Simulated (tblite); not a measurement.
**CrO3 (chromic anhydride) at 3 levels**

Aim: a comparison of 3 runs (GFN1-xTB, GFN2-xTB, IPEA1-xTB) of CrO3 (chromic anhydride). Input form: an ASE script.

The results are computed with tblite 0.8.0.

1 further run of the same task is left out (set aside as unsound or not needed).

## (1) The structure to begin with

The species is CrO3 (4 atoms), meant as a singlet with charge 0. As SMILES, `[O]=[Cr](=[O])=[O]`. One bond was lengthened or shortened from a relaxed shape.

Bond lengths: O1–Cr2 1.797 Å, Cr2–O3 1.563 Å, Cr2–O4 1.563 Å. Angles: O1–Cr2–O3 115.3°, O1–Cr2–O4 115.3°, O3–Cr2–O4 115.3°.

## (2) Energy and gradient at GFN1-xTB (run 1)

File run.py:

```python
import json
import numpy as np
from ase import Atoms
from ase.units import Bohr
from tblite.ase import TBLite
from ase.units import Debye

molecule = Atoms(["O", "Cr", "O", "O"], positions=Bohr * np.array([
    [-2.539042, -1.325650, 1.683721],
    [0.067558, 0.367401, 0.315433],
    [2.662605, -1.040067, 0.388547],
    [-0.531126, 1.777495, -2.209222],
]))
start = molecule.get_positions()

molecule.calc = TBLite(method="GFN1-xTB", charge=0, accuracy=0.1, verbosity=0)
print(f"Energy: {molecule.get_potential_energy():.6f} eV")
print(f"Dipole: {np.linalg.norm(molecule.get_dipole_moment()) / Debye:.4f} D")
for a, q in zip(molecule, molecule.get_charges()):
    print(f"{a.symbol}{a.index + 1} {q:+.4f}")
print("Forces (eV/angstrom):")
for a, F in zip(molecule, molecule.get_forces()):
    print(f"{a.symbol:<2} {F[0]:11.6f} {F[1]:11.6f} {F[2]:11.6f}")
json.dump(dict(energy=molecule.get_potential_energy(), forces=molecule.get_forces().tolist(), dipole=molecule.get_dipole_moment().tolist(), charges=molecule.get_charges().tolist(),
               symbols=molecule.get_chemical_symbols(), start=start.tolist(), final=molecule.positions.tolist()), open("results.json", "w"))
```

Launch:

```
$ python run.py
```

The log of the run:

```text
Energy: -428.561176 eV
Dipole: 4.2481 D
O1 -0.3002
Cr2 +0.8821
O3 -0.2910
O4 -0.2910
Forces (eV/angstrom):
O     4.733704    3.150760   -2.402323
Cr   -3.637697   -3.347889    0.840476
O    -1.365504    0.819827    0.115853
O     0.269497   -0.622698    1.445994
```

It took 0.26 s on 1 thread of Arm Neoverse N1, shared host.

## (3) Energy and forces at GFN2-xTB (run 2)

File calc.py:

```python
# GFN2-xTB energy and gradient with ASE
import json
import numpy as np
from ase import Atoms
from ase.units import Bohr
from tblite.ase import TBLite
from ase.units import Hartree
from ase.units import Debye

mol = Atoms(["O", "Cr", "O", "O"], positions=Bohr * np.array([
    [-2.539042, -1.325650, 1.683721],
    [0.067558, 0.367401, 0.315433],
    [2.662605, -1.040067, 0.388547],
    [-0.531126, 1.777495, -2.209222],
]))
start = mol.get_positions()

mol.calc = TBLite(method="GFN2-xTB", accuracy=0.1)
print(f"Potential energy: {mol.get_potential_energy() / Hartree:.6f} Eh")
print(f"Dipole: {np.linalg.norm(mol.get_dipole_moment()) / Debye:.4f} D")
for a, q in zip(mol, mol.get_charges()):
    print(f"{a.symbol}{a.index + 1} {q:+.4f}")
print("Forces (eV/angstrom):")
for a, F in zip(mol, mol.get_forces()):
    print(f"{a.symbol:<2} {F[0]:11.6f} {F[1]:11.6f} {F[2]:11.6f}")
json.dump(dict(energy=mol.get_potential_energy(), forces=mol.get_forces().tolist(), dipole=mol.get_dipole_moment().tolist(), charges=mol.get_charges().tolist(),
               symbols=mol.get_chemical_symbols(), start=start.tolist(), final=mol.positions.tolist()), open("results.json", "w"))
```

Launch:

```
$ python calc.py
```

The log of the run:

```text
------------------------------------------------------------
  cycle        total energy    energy error   density error
------------------------------------------------------------
      1     -10.51809697201  -1.0571412E+01   8.0164600E-01
      2     -2.775477916986   7.7426191E+00   1.3861705E+00
      3     -13.64621536016  -1.0870737E+01   7.2409783E-01
      4     -13.65581594405  -9.6005839E-03   7.2989814E-01
      5     -13.97602217823  -3.2020623E-01   5.1620633E-01
      6     -14.06275291344  -8.6730735E-02   3.0675325E-01
      7     -12.33102673906   1.7317262E+00   9.6731464E-01
      8     -12.28964094291   4.1385796E-02   9.1440678E-01
      9     -12.28724490420   2.3960387E-03   9.0988413E-01
     10     -11.61922247746   6.6802243E-01   1.2179244E+00
     11     -12.31461091429  -6.9538844E-01   1.2594215E+00
     12     -12.64422988003  -3.2961897E-01   1.2416041E+00
     13     -12.95890842503  -3.1467855E-01   1.1975937E+00
     14     -13.12631129322  -1.6740287E-01   1.0934268E+00
     15     -13.57133529441  -4.4502400E-01   6.6579730E-01
     16     -13.86825442596  -2.9691913E-01   9.0734578E-01
[... 25 lines of this table left out ...]
     42     -14.07984812876   5.6321703E-10   3.6358607E-05
     43     -14.07984812213   6.6304207E-09   1.1178607E-04
     44     -14.07984812871  -6.5826686E-09   4.2511185E-05
     45     -14.07984812954  -8.2211216E-10   3.5851795E-05
     46     -14.07984813013  -5.9171512E-10   8.3300746E-06
     47     -14.07984813016  -3.2919445E-11   6.6669569E-06
     48     -14.07984813017  -1.2022383E-11   2.1549196E-06
     49     -14.07984813018  -2.2506441E-12   2.6430246E-07
------------------------------------------------------------

 total:                                   0.011 sec
Potential energy: -14.079848 Eh
Dipole: 4.2260 D
O1 -0.2923
Cr2 +0.8559
O3 -0.2818
O4 -0.2818
Forces (eV/angstrom):
O     3.123173    1.908636   -1.769544
Cr   -2.545255   -1.594528    1.399248
O    -0.532842    0.058146   -0.013326
O    -0.045076   -0.372254    0.383622
```

It took 0.26 s on 1 thread of Arm Neoverse N1, shared host.

## (4) Energy and gradient at IPEA1-xTB (run 3)

File run.py:

```python
"""IPEA1-xTB energy and gradient with ASE"""
import json
import numpy as np
from ase import Atoms
from ase.units import Bohr
from tblite.ase import TBLite
from ase.units import Debye

mol = Atoms(["O", "Cr", "O", "O"], positions=Bohr * np.array([
    [-2.539042, -1.325650, 1.683721],
    [0.067558, 0.367401, 0.315433],
    [2.662605, -1.040067, 0.388547],
    [-0.531126, 1.777495, -2.209222],
]))
start = mol.get_positions()

mol.calc = TBLite(method="IPEA1-xTB", accuracy=0.1, spin_polarization=1.0)
print(f"Potential energy: {mol.get_potential_energy():.6f} eV")
print(f"Dipole: {np.linalg.norm(mol.get_dipole_moment()) / Debye:.4f} D")
print("Charges:", np.round(mol.get_charges(), 4))
print("Forces (eV/angstrom):")
for a, F in zip(mol, mol.get_forces()):
    print(f"{a.symbol:<2} {F[0]:11.6f} {F[1]:11.6f} {F[2]:11.6f}")
json.dump(dict(energy=mol.get_potential_energy(), forces=mol.get_forces().tolist(), dipole=mol.get_dipole_moment().tolist(), charges=mol.get_charges().tolist(),
               symbols=mol.get_chemical_symbols(), start=start.tolist(), final=mol.positions.tolist()), open("results.json", "w"))
```

Launch:

```
$ python run.py
```

The log of the run:

```text
------------------------------------------------------------
  cycle        total energy    energy error   density error
------------------------------------------------------------
      1     -10.69095840275  -1.0758197E+01   9.4593838E-01
      2     -24.96691469469  -1.4275956E+01   1.9036119E+00
      3     -15.09367360126   9.8732411E+00   4.1835377E-01
      4     -14.74360015574   3.5007345E-01   7.4020314E-01
      5     -15.70799255055  -9.6439239E-01   3.6084364E-01
      6     -14.11029349653   1.5976991E+00   1.2209094E+00
      7     -14.75255660212  -6.4226311E-01   6.1301484E-01
      8     -15.98147442684  -1.2289178E+00   1.8134963E-01
      9     -16.10470999710  -1.2323557E-01   4.3592114E-02
     10     -16.10702976187  -2.3197648E-03   3.6655037E-02
     11     -16.11148251767  -4.4527558E-03   1.8157026E-02
     12     -16.11305749711  -1.5749794E-03   1.2772960E-02
     13     -16.11307097005  -1.3472944E-05   5.4419347E-03
     14     -16.11321000006  -1.3903001E-04   2.5374525E-03
     15     -16.11324151793  -3.1517866E-05   1.1370632E-03
     16     -16.11324804961  -6.5316818E-06   1.2534759E-04
     17     -16.11324811109  -6.1479245E-08   6.4343880E-05
     18     -16.11324813226  -2.1171459E-08   9.8343083E-06
     19     -16.11324813223   3.5807801E-11   8.6993380E-06
     20     -16.11324813250  -2.7264591E-10   3.2496211E-06
     21     -16.11324813254  -4.4039439E-11   3.7562752E-07
------------------------------------------------------------

 total:                                   0.008 sec
Potential energy: -438.463815 eV
Dipole: 4.3269 D
Charges: [-0.2499  0.6674 -0.2087 -0.2087]
Forces (eV/angstrom):
O     5.645743    3.585787   -3.051760
Cr   -4.198131   -3.371508    1.503801
O    -1.712358    0.765030   -0.030236
O     0.264746   -0.979310    1.578194
```

Wall time 0.26 s (1 thread of Arm Neoverse N1, shared host).

## (5) The series

```csv
run,level,spin polarization,energy (Eh),dipole moment (D),largest force (eV/Å),wall time
1,GFN1-xTB,–,-15.749333,4.25,6.173,0.26 s
2,GFN2-xTB,–,-14.079848,4.23,4.066,0.26 s
3,IPEA1-xTB,1,-16.113248,4.33,7.352,0.26 s
```

## (6) What came out

```
                       quantity         value
            run 3: total energy  -16.11325 Eh
           run 3: dipole moment        4.33 D
run 3: largest force on an atom    7.352 eV/Å
```

**Reading.** The dipole moment (its size) runs from 4.23 D (GFN2-xTB) to 4.33 D (IPEA1-xTB). Force-field and semi-empirical energies have zeros of their own, so their totals don't compare. All runs together took 0.78 s, the longest 0.26 s.
